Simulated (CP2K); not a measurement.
# singlet CH2GeN−: levels of theory compared

Aim: a comparison of 4 runs (BLYP-D3(BJ)/DZVP-MOLOPT-SR-GTH, PBE/DZVP-MOLOPT-SR-GTH, PBE/TZV2P-MOLOPT-PBE-GTH, revPBE-D3(BJ)/TZV2P-MOLOPT-PBE-GTH) of singlet CH2GeN−. 

Program for the calculation: CP2K 2026.2.

**1. The system as given**

The species is CH2GeN− (5 atoms), meant as a singlet with charge -1. As SMILES of the parent species, `N#[C][GeH2]`. Geometry: relaxed at PBE0-D4/def2-TZVP. That shape belongs to the parent species and isn't relaxed for this state.

Bond lengths: N1–C2 1.154 Å, C2–Ge3 1.912 Å, Ge3–H4 1.534 Å, Ge3–H5 1.534 Å. Angles: N1–C2–Ge3 175.5°, C2–Ge3–H4 108.2°, C2–Ge3–H5 108.2°, H4–Ge3–H5 114.7°.

**2. The energy at BLYP-D3(BJ)/DZVP-MOLOPT-SR-GTH (core potential) (run 1)**

The input, qs.inp:

```
&global
  project qs
  run_type ENERGY
  print_level MEDIUM
&end global
&force_eval
  method QS
  &dft
    basis_set_file_name BASIS_MOLOPT
    potential_file_name GTH_POTENTIALS
    charge -1
    &qs
      method GPW
      eps_default 1.0E-10
    &end qs
    ! plane-wave cutoff in Ry
    &mgrid
      cutoff 400
      rel_cutoff 50
      ngrids 4
    &end mgrid
    &poisson
      periodic NONE
      poisson_solver WAVELET
    &end poisson
    ! SCF settings
    &scf
      scf_guess ATOMIC
      eps_scf 1.0E-06
      max_scf 80
      added_mos 3
      &diagonalization
        algorithm STANDARD
      &end diagonalization
      &mixing
        method BROYDEN_MIXING
        alpha 0.3
        nbuffer 8
      &end mixing
    &end scf
    ! exchange and correlation
    &xc
      &xc_functional BLYP
      &end xc_functional
      &vdw_potential
        potential_type PAIR_POTENTIAL
        &pair_potential
          type DFTD3(BJ)
          parameter_file_name dftd3.dat
          reference_functional BLYP
          r_cutoff 15
        &end pair_potential
      &end vdw_potential
    &end xc
    &print
      &moments
        periodic F
        reference COM
        max_moment 1
      &end moments
      &mo ON
        energies T
        occupation_numbers T
        ndigits 6
        &each
          qs_scf 0
        &end each
        add_last NUMERIC
      &end mo
      &hirshfeld OFF
      &end hirshfeld
    &end print
  &end dft
  &subsys
    ! vacuum box
    &cell
      abc 13.2 13.2 13.2
      periodic NONE
    &end cell
    &coord
      UNIT bohr
      N      3.0059873    -1.9450951     2.4437938
      C      1.5843464    -1.0127042     1.0778998
      Ge    -0.5969645     0.4561799    -1.3985863
      H     -3.1348667    -0.9410836    -1.3150604
      H     -0.7640163     3.3039972    -0.8860926
    &end coord
    &topology
      &center_coordinates
      &end center_coordinates
    &end topology
    &kind N
      basis_set DZVP-MOLOPT-SR-GTH-q5
      potential GTH-BLYP-q5
    &end kind
    &kind C
      basis_set DZVP-MOLOPT-SR-GTH-q4
      potential GTH-BLYP-q4
    &end kind
    &kind Ge
      basis_set DZVP-MOLOPT-SR-GTH-q4
      potential GTH-BLYP-q4
    &end kind
    &kind H
      basis_set DZVP-MOLOPT-SR-GTH-q1
      potential GTH-BLYP-q1
    &end kind
  &end subsys
&end force_eval
```

Command:

```bash
$ OMP_NUM_THREADS=1 cp2k.psmp -i qs.inp > qs.out 2>&1
```

The program printed:

```text
CP2K| version string:                                       CP2K version 2026.2
[...]
 GLOBAL| Method name                                                        CP2K
[...]
 GLOBAL| Run type                                                         ENERGY
[...]
 DFT| Spin restricted Kohn-Sham (RKS) calculation                            RKS
 DFT| Multiplicity                                                             1
[...]
 DFT| Charge                                                                  -1
[...]
 FUNCTIONAL| BECKE88:
 FUNCTIONAL| LYP:
[...]
 QS| Method:                                                                 GPW
[...]
 QS| Density cutoff [a.u.]:                                                200.0
[...]
 QS| Relative density cutoff [a.u.]:                                        25.0
[...]
                             - Atoms:                                          5
[...]
                             - Spherical basis functions:                     49
[...]
 Number of electrons:                                                         16
[...]
     1 NoMix/Diag. 0.30E+00    3.3     1.13092939       -20.3035890188 -2.03E+01
[...]
    22 Broy./Diag. 0.30E+00    3.1     0.00000041       -20.6232171738  3.36E-07
  *** SCF run converged in    22 steps ***
[...]
  Overlap energy of the core charge distribution:               0.00000828970012
  Self energy of the core charge distribution:                -49.46170556274577
  Core Hamiltonian energy:                                     14.51845772586357
  Hartree energy:                                              20.53145515281367
  Exchange-correlation energy:                                 -6.20445084072661
  Dispersion energy:                                           -0.00698193874718
  Total energy:                                               -20.62321717384221
[...]
                     Mulliken Population Analysis
 #  Atom  Element  Kind  Atomic population                           Net charge
       1     N        1          5.747489                             -0.747489
       2     C        2          3.783772                              0.216228
       3     Ge       3          4.490503                             -0.490503
       4     H        4          0.989119                              0.010881
       5     H        4          0.989117                              0.010883
 # Total charge                             16.000000                 -1.000000
[...]
  Dipole moment [Debye]
    X= -0.2402032E+01 Y=  0.1532934E+01 Z= -0.1887489E+01  Total=      3.4179323
 ENERGY| Total FORCE_EVAL ( QS ) energy [hartree]            -20.623217173842210
[...]
```

Run time: 70 s. Hardware: 1 thread of Arm Neoverse V2, shared host; peak memory 2.7 GiB.

**3. A single-point energy at PBE/DZVP-MOLOPT-SR-GTH (core potential) (run 2)**

The input, gas.inp:

```
&GLOBAL
  PROJECT gas
  RUN_TYPE ENERGY
  PRINT_LEVEL MEDIUM
&END GLOBAL
&FORCE_EVAL
  METHOD Quickstep
  &DFT
    BASIS_SET_FILE_NAME BASIS_MOLOPT
    POTENTIAL_FILE_NAME GTH_POTENTIALS
    CHARGE -1
    &QS
      METHOD GPW
      EPS_DEFAULT 1.0E-10
    &END QS
    # plane-wave cutoff in Ry
    &MGRID
      CUTOFF 400
      REL_CUTOFF 50
      NGRIDS 4
    &END MGRID
    # isolated system
    &POISSON
      PERIODIC NONE
      POISSON_SOLVER WAVELET
    &END POISSON
    # SCF settings
    &SCF
      SCF_GUESS ATOMIC
      EPS_SCF 1.0E-06
      MAX_SCF 50
      &OT
        MINIMIZER DIIS
        PRECONDITIONER FULL_ALL
      &END OT
      &OUTER_SCF
        EPS_SCF 1.0E-06
        MAX_SCF 5
      &END OUTER_SCF
    &END SCF
    &XC
      &XC_FUNCTIONAL PBE
      &END XC_FUNCTIONAL
    &END XC
    # extra output
    &PRINT
      &MOMENTS
        PERIODIC F
        REFERENCE COM
        MAX_MOMENT 1
      &END MOMENTS
      &MO_CUBES
        NLUMO 3
        NHOMO -1
        WRITE_CUBE F
      &END MO_CUBES
      &HIRSHFELD OFF
      &END HIRSHFELD
    &END PRINT
  &END DFT
  # structure
  &SUBSYS
    # box in angstrom
    &CELL
      ABC 13.2 13.2 13.2
      PERIODIC NONE
    &END CELL
    &COORD
      N      8.224800     5.211150     7.616650
      C      7.472500     5.704550     6.893850
      Ge     6.318200     6.481850     5.583350
      H      4.975200     5.742450     5.627550
      H      6.229800     7.988850     5.854550
    &END COORD
    &KIND N
      BASIS_SET DZVP-MOLOPT-SR-GTH-q5
      POTENTIAL GTH-PBE-q5
    &END KIND
    &KIND C
      BASIS_SET DZVP-MOLOPT-SR-GTH-q4
      POTENTIAL GTH-PBE-q4
    &END KIND
    &KIND Ge
      BASIS_SET DZVP-MOLOPT-SR-GTH-q4
      POTENTIAL GTH-PBE-q4
    &END KIND
    &KIND H
      BASIS_SET DZVP-MOLOPT-SR-GTH-q1
      POTENTIAL GTH-PBE-q1
    &END KIND
  &END SUBSYS
&END FORCE_EVAL
```

Command:

```bash
$ OMP_NUM_THREADS=1 cp2k.psmp -i gas.inp > gas.out 2>&1
```

The program printed:

```text
CP2K| version string:                                       CP2K version 2026.2
[...]
 GLOBAL| Method name                                                        CP2K
[...]
 GLOBAL| Run type                                                         ENERGY
[...]
 DFT| Spin restricted Kohn-Sham (RKS) calculation                            RKS
 DFT| Multiplicity                                                             1
[...]
 DFT| Charge                                                                  -1
[...]
 FUNCTIONAL| PBE:
 QS| Method:                                                                 GPW
[...]
 QS| Density cutoff [a.u.]:                                                200.0
[...]
 QS| Relative density cutoff [a.u.]:                                        25.0
[...]
                             - Atoms:                                          5
[...]
                             - Spherical basis functions:                     49
[...]
 Number of electrons:                                                         16
[...]
     1 OT DIIS     0.15E+00    3.6     0.12349404       -20.1190163165 -2.01E+01
[...]
    13 OT DIIS     0.15E+00    2.9     0.00000099       -20.6682396188 -3.28E-11
  *** SCF run converged in    13 steps ***
[...]
  Overlap energy of the core charge distribution:               0.00000865686149
  Self energy of the core charge distribution:                -49.36493888495689
  Core Hamiltonian energy:                                     14.44054545537891
  Hartree energy:                                              20.50915576442546
  Exchange-correlation energy:                                 -6.25301061053117
  Total energy:                                               -20.66823961882220
[...]
                     Mulliken Population Analysis
 #  Atom  Element  Kind  Atomic population                           Net charge
       1     N        1          5.700115                             -0.700115
       2     C        2          3.813384                              0.186616
       3     Ge       3          4.558266                             -0.558266
       4     H        4          0.964120                              0.035880
       5     H        4          0.964116                              0.035884
 # Total charge                             16.000000                 -1.000000
[...]
  Dipole moment [Debye]
    X= -0.2425082E+01 Y=  0.1538558E+01 Z= -0.1817495E+01  Total=      3.3987455
[...]
 HOMO - LUMO gap [eV] :    3.500621
 ENERGY| Total FORCE_EVAL ( QS ) energy [hartree]            -20.668239618822202
[...]
```

Run time: 41 s. Hardware: 1 thread of Arm Neoverse V2, shared host; peak memory 1.4 GiB.

Run 3 isn't shown in full; the table further down has it.

**4. A single-point energy at revPBE-D3(BJ)/TZV2P-MOLOPT-PBE-GTH (core potential) (run 4)**

The input, molecule.xyz:

```xyz
5

N      1.590700    -1.029300     1.293200
C      0.838400    -0.535900     0.570400
Ge    -0.315900     0.241400    -0.740100
H     -1.658900    -0.498000    -0.695900
H     -0.404300     1.748400    -0.468900
```

The input, mol.inp:

```
&GLOBAL
   PROJECT_NAME mol
   RUN_TYPE ENERGY
   PRINT_LEVEL MEDIUM
&END
&FORCE_EVAL
   METHOD Quickstep
   &DFT
      BASIS_SET_FILE_NAME BASIS_MOLOPT_UZH
      POTENTIAL_FILE_NAME POTENTIAL_UZH
      CHARGE -1
      &QS
         METHOD GPW
         EPS_DEFAULT 1.0E-10
      &END
      &MGRID
         CUTOFF 400
         REL_CUTOFF 50
         NGRIDS 4
      &END
      &POISSON
         PERIODIC NONE
         POISSON_SOLVER WAVELET
      &END
      &SCF
         SCF_GUESS ATOMIC
         EPS_SCF 1.0E-06
         MAX_SCF 100
         ADDED_MOS 3
         &DIAGONALIZATION
            ALGORITHM STANDARD
         &END
         &MIXING
            METHOD PULAY_MIXING
            ALPHA 0.4
            NBUFFER 4
         &END
      &END
      &XC
         &XC_FUNCTIONAL
            &PBE
               PARAMETRIZATION REVPBE
            &END
         &END
         &VDW_POTENTIAL
            POTENTIAL_TYPE PAIR_POTENTIAL
            &PAIR_POTENTIAL
               TYPE DFTD3(BJ)
               PARAMETER_FILE_NAME dftd3.dat
               REFERENCE_FUNCTIONAL revPBE
               R_CUTOFF 15
            &END
         &END
      &END
      &PRINT
         &MOMENTS
            PERIODIC F
            REFERENCE COM
            MAX_MOMENT 1
         &END
         &MO ON
            ENERGIES T
            OCCUPATION_NUMBERS T
            NDIGITS 6
            &EACH
               QS_SCF 0
            &END
            ADD_LAST NUMERIC
         &END
         &HIRSHFELD OFF
         &END
      &END
   &END
   &SUBSYS
      &CELL
         ABC 13.2 13.2 13.2
         PERIODIC NONE
      &END
      &TOPOLOGY
         COORD_FILE_NAME molecule.xyz
         COORD_FILE_FORMAT XYZ
         &CENTER_COORDINATES
         &END
      &END
      &KIND N
         BASIS_SET TZV2P-MOLOPT-PBE-GTH-q5
         POTENTIAL GTH-PBE-q5
      &END
      &KIND C
         BASIS_SET TZV2P-MOLOPT-PBE-GTH-q4
         POTENTIAL GTH-PBE-q4
      &END
      &KIND Ge
         BASIS_SET TZV2P-MOLOPT-PBE-GTH-q4
         POTENTIAL GTH-PBE-q4
      &END
      &KIND H
         BASIS_SET TZV2P-MOLOPT-PBE-GTH-q1
         POTENTIAL GTH-PBE-q1
      &END
   &END
&END
```

Command:

```bash
$ OMP_NUM_THREADS=1 cp2k.psmp -i mol.inp > mol.out 2>&1
```

The program printed:

```text
CP2K| version string:                                       CP2K version 2026.2
[...]
 GLOBAL| Method name                                                        CP2K
[...]
 GLOBAL| Run type                                                         ENERGY
[...]
 DFT| Spin restricted Kohn-Sham (RKS) calculation                            RKS
 DFT| Multiplicity                                                             1
[...]
 DFT| Charge                                                                  -1
[...]
 FUNCTIONAL| PBE:
[...]
 QS| Method:                                                                 GPW
[...]
 QS| Density cutoff [a.u.]:                                                200.0
[...]
 QS| Relative density cutoff [a.u.]:                                        25.0
[...]
                             - Atoms:                                          5
[...]
                             - Spherical basis functions:                    115
[...]
 Number of electrons:                                                         16
[...]
     1 NoMix/Diag. 0.40E+00    3.5     0.86126462       -20.6077954290 -2.06E+01
[...]
    23 Pulay/Diag. 0.40E+00    3.2     0.00000064       -20.7372928623  8.65E-07
  *** SCF run converged in    23 steps ***
[...]
  Overlap energy of the core charge distribution:               0.00000873271827
  Self energy of the core charge distribution:                -49.34334375123673
  Core Hamiltonian energy:                                     14.34752506884712
  Hartree energy:                                              20.51742782953265
  Exchange-correlation energy:                                 -6.25136455971371
  Dispersion energy:                                           -0.00754618242158
  Total energy:                                               -20.73729286227398
[...]
                     Mulliken Population Analysis
 #  Atom  Element  Kind  Atomic population                           Net charge
       1     N        1          5.588703                             -0.588703
       2     C        2          3.754580                              0.245420
       3     Ge       3          4.586114                             -0.586114
       4     H        4          1.035301                             -0.035301
       5     H        4          1.035302                             -0.035302
 # Total charge                             16.000000                 -1.000000
[...]
  Dipole moment [Debye]
    X= -0.1947655E+01 Y=  0.1221772E+01 Z= -0.1321808E+01  Total=      2.6520302
 ENERGY| Total FORCE_EVAL ( QS ) energy [hartree]            -20.737292862273978
[...]
```

Wall time 76 s (1 thread of Arm Neoverse V2, shared host); peak memory 2.1 GiB.

**5. All runs side by side**

```
run                                                level  core potential  iteration cap  energy (Eh)  HOMO energy (eV)  LUMO energy (eV)  HOMO–LUMO gap (eV)  wall time
  1      BLYP-D3(BJ)/DZVP-MOLOPT-SR-GTH (core potential)        GTH-BLYP             80   -20.623217              1.94              5.47                3.53       70 s
  2              PBE/DZVP-MOLOPT-SR-GTH (core potential)         GTH-PBE             50   -20.668240              1.71              5.22                3.50       41 s
  3            PBE/TZV2P-MOLOPT-PBE-GTH (core potential)         GTH-PBE             50   -20.693893              1.09              4.37                3.28      2 min
  4  revPBE-D3(BJ)/TZV2P-MOLOPT-PBE-GTH (core potential)         GTH-PBE            100   -20.737293              1.13              4.44                3.31       76 s
```

**6. What came out**

| quantity | value |
| --- | --- |
| run 4: total energy | -20.73729 Eh |
| run 4: HOMO energy | 1.13 eV |
| run 4: LUMO energy | 4.44 eV |
| run 4: HOMO–LUMO gap (to an unbound level, set by the basis) | 3.31 eV |
| run 4: dispersion energy | -19.81 kJ/mol |

What this shows: The HOMO–LUMO gap runs from 3.28 eV (PBE/TZV2P-MOLOPT-PBE-GTH) to 3.53 eV (BLYP-D3(BJ)/DZVP-MOLOPT-SR-GTH). The two ends differ in method and basis. The empty levels of an anion lie above zero and hang on the basis. Totals of different functionals can't be ranked against each other. In runs 1, 2, 3, 4 the HOMO lies above zero, so the outermost electron may be held by the basis alone. All runs together took 5.1 min, the longest 2 min.
